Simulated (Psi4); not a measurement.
# AlF3 (SMILES F[Al](F)F): OMP2/6-311+G(d,p) (density fitting for correlation)

Aim: the vertical singlet–triplet gap of AlF3 at OMP2/6-311+G** (density fitting for correlation), from 2 runs. 

The calculation is run with Psi4 1.11.

**1. The molecule**

AlF3: 4 atoms, total charge 0, spin state singlet. As SMILES, `F[Al](F)F`. Geometry: relaxed at PBE0-D4/def2-TZVP.

Bond lengths: F1–Al2 1.629 Å, Al2–F3 1.629 Å, Al2–F4 1.629 Å. Angles: F1–Al2–F3 120.0°, F1–Al2–F4 120.0°, F3–Al2–F4 120.0°.

**2. A single-point energy at OMP2/6-311+G(d,p) (density fitting for correlation)**

alf3.in

```
memory 2200 mb

molecule m {
  0 1
  F
  Al 1 1.628959
  F 2 1.62896 1 120.00107
  F 2 1.628957 1 119.99909 3 179.99852
  symmetry c1
}

set {
  basis 6-311+G**
  reference rhf
  puream true
  e_convergence 1e-09
  d_convergence 1e-08
  scf_type pk
  num_frozen_docc 8
}

energy_value, wavefunction = energy('omp2', return_wfn=True)
```

Command:

```console
$ psi4 -n 1 alf3.in alf3.out
```

alf3.out:

```text
[...]
  Running in c1 symmetry.
[...]
  Nuclear repulsion =  159.600555430135813
[...]
  Multiplicity = 1
[...]
  Nalpha       = 20
  Nbeta        = 20
[...]
    Number of basis functions: 96
[...]
   @RHF iter   1:  -540.42167078546140   -1.33840e+00   6.77770e-03 ADIIS/DIIS
[...]
   @RHF iter  10:  -540.55331239814757   -1.13687e-12   1.97894e-09 DIIS
[...]
    Orbital Energies [Eh]
    ---------------------
    Doubly Occupied:
       1A    -58.571416     2A    -26.293016     3A    -26.293015
       4A    -26.293007     5A     -4.980423     6A     -3.298382
       7A     -3.297934     8A     -3.297934     9A     -1.589170
      10A     -1.576577    11A     -1.576576    12A     -0.741038
      13A     -0.698626    14A     -0.698625    15A     -0.673524
      16A     -0.665352    17A     -0.665352    18A     -0.654989
      19A     -0.654988    20A     -0.638081
[...]
  @RHF Final Energy:  -540.55331239814757
   => Energetics <=
    Nuclear Repulsion Energy =            159.6005554301358131
    One-Electron Energy =               -1073.9916885036689109
    Two-Electron Energy =                 373.8378206753855011
    Total Energy =                       -540.5533123981475683
[...]
 Multipole Moments:
 ------------------------------------------------------------------------------------
     Multipole            Electronic (a.u.)      Nuclear  (a.u.)        Total (a.u.)
 ------------------------------------------------------------------------------------
 L = 1.  Multiply by 2.5417464519 to convert [e a0] to [Debye]
 Dipole X            :         -0.0000413           -0.0000034           -0.0000447
 Dipole Y            :         -0.0000293           -0.0000024           -0.0000317
 Dipole Z            :         -0.0000039           -0.0000003           -0.0000042
 Magnitude           :                                                    0.0000550
[...]
	Warning: cc_lambda option is changed to TRUE
	For this residual convergence, default PCG convergence is:     1.00e-07
[...]
	DF-MP2 Total Energy (a.u.)         :  -541.23924457143642
[...]
	DF-MP2 Total Energy (a.u.)         :  -541.25062723699989
[...]
	DF-OMP2 Total Energy (a.u.)        :  -541.25062723701308
[...]
```

Run time: 2 min. Hardware: 1 thread of Intel Xeon at 2.50GHz (Skylake/Cascade Lake), shared host; peak memory 0.35 GiB.

**3. The triplet at the same level**

alf3.xyz

```xyz
4
AlF3
F      0.859410    -0.722590     1.180170
Al     0.000000    -0.000010     0.000000
F     -1.440740    -0.612530    -0.450110
F      0.581330     1.335130    -0.730040
```

run.py

```python
import numpy as np
from ase.calculators.psi4 import Psi4
from ase.io import read

atoms = read('alf3.xyz')
calc = Psi4(atoms=atoms, method='omp2', basis='6-311+G**', memory='2200MB', num_threads=1, charge=0, multiplicity=3, label='psi4-calc', reference='uhf')
calc.psi4.set_options({'puream': True, 'e_convergence': 1e-09, 'd_convergence': 1e-08, 'scf_type': 'pk', 'num_frozen_docc': 8, 'maxiter': 100})
atoms.calc = calc

print(f'energy: {atoms.get_potential_energy():.6f} eV')
```

Command:

```console
$ python run.py
```

psi4-calc.dat:

```text
[...]
  Running in c1 symmetry.
[...]
  Nuclear repulsion =  159.600526153884999
[...]
  Multiplicity = 3
[...]
  Nalpha       = 21
  Nbeta        = 19
[...]
    Number of basis functions: 96
[...]
   @UHF iter   1:  -540.10823580916178   -1.02499e+00   4.13077e-03 ADIIS/DIIS
[...]
   @UHF iter  18:  -540.17454131586226    1.13687e-12   6.04434e-09 DIIS
[...]
   @S^2 Observed:                2.062606344E+00
[...]
    Orbital Energies [Eh]
    ---------------------
    Alpha Occupied:
       1A    -58.565618     2A    -26.407277     3A    -26.407277
       4A    -26.407273     5A     -4.977684     6A     -3.292706
       7A     -3.292706     8A     -3.287105     9A     -1.705131
      10A     -1.695186    11A     -1.695185    12A     -0.834984
      13A     -0.814463    14A     -0.814462    15A     -0.791524
      16A     -0.791524    17A     -0.785478    18A     -0.763605
      19A     -0.747360    20A     -0.747359    21A     -0.210653
    Alpha Virtual:
      22A      0.014985    23A      0.052363    24A      0.052363
      25A      0.088827    26A      0.091321    27A      0.164829
[...]
  @UHF Final Energy:  -540.17454131586226
   => Energetics <=
    Nuclear Repulsion Energy =            159.6005261538849993
    One-Electron Energy =               -1071.6073023715748604
    Two-Electron Energy =                 371.8322349018275759
    Total Energy =                       -540.1745413158623705
  UHF NO Occupations:
  HONO-2 :   19  A 1.9851972
  HONO-1 :   20  A 1.0000000
[...]
 Multipole Moments:
 ------------------------------------------------------------------------------------
     Multipole            Electronic (a.u.)      Nuclear  (a.u.)        Total (a.u.)
 ------------------------------------------------------------------------------------
 L = 1.  Multiply by 2.5417464519 to convert [e a0] to [Debye]
 Dipole X            :         -0.0001326           -0.0000000           -0.0001326
 Dipole Y            :          0.0001769           -0.0000037            0.0001732
 Dipole Z            :          0.0002045           -0.0000019            0.0002026
 Magnitude           :                                                    0.0002977
[...]
	Warning: cc_lambda option is changed to TRUE
	For this residual convergence, default PCG convergence is:     1.00e-07
[...]
	DF-SCS-MP2 Total Energy (a.u.)     :  -540.85758669452503
	DF-SOS-MP2 Total Energy (a.u.)     :  -540.84043124895959
[...]
	DF-SCS-OMP2 Total Energy (a.u.)    :  -540.88280542402299
	DF-SOS-OMP2 Total Energy (a.u.)    :  -540.80792844905079
	DF-SCS(N)-OMP2 Total Energy (a.u.) :  -540.53624399922376
[...]
	DF-OMP2 Total Energy (a.u.)        :  -540.92138689449098
[...]
```

The script printed:

```text
energy: -14719.220668 eV
```

Run time: 7.4 min. Hardware: 1 thread of Intel Xeon at 2.50GHz (Skylake/Cascade Lake), shared host; peak memory 0.36 GiB.

**4. Outcome**

Level: OMP2/6-311+G** (density fitting for correlation), 8 core orbitals frozen.

| quantity | value |
| --- | --- |
| singlet: total energy | -541.25063 Eh |
| singlet: HOMO energy (Hartree–Fock orbitals) | -17.36 eV |
| singlet: LUMO energy (Hartree–Fock orbitals) | 0.61 eV |
| singlet: HOMO–LUMO gap (Hartree–Fock orbitals) | 17.97 eV |
| singlet: correlation energy (8 core orbitals frozen) | -697.3 mEh |
| triplet: total energy | -540.92139 Eh |
| triplet: HOMO energy (Hartree–Fock orbitals) (highest over α and β) | -5.73 eV |
| triplet: correlation energy (8 core orbitals frozen) | -746.8 mEh |
| triplet: ⟨S²⟩ of the reference determinant | 2.063 |
| vertical energy of the triplet above the singlet | 8.959 eV |

At this shape the triplet lies 8.96 eV (864 kJ/mol) above the singlet.
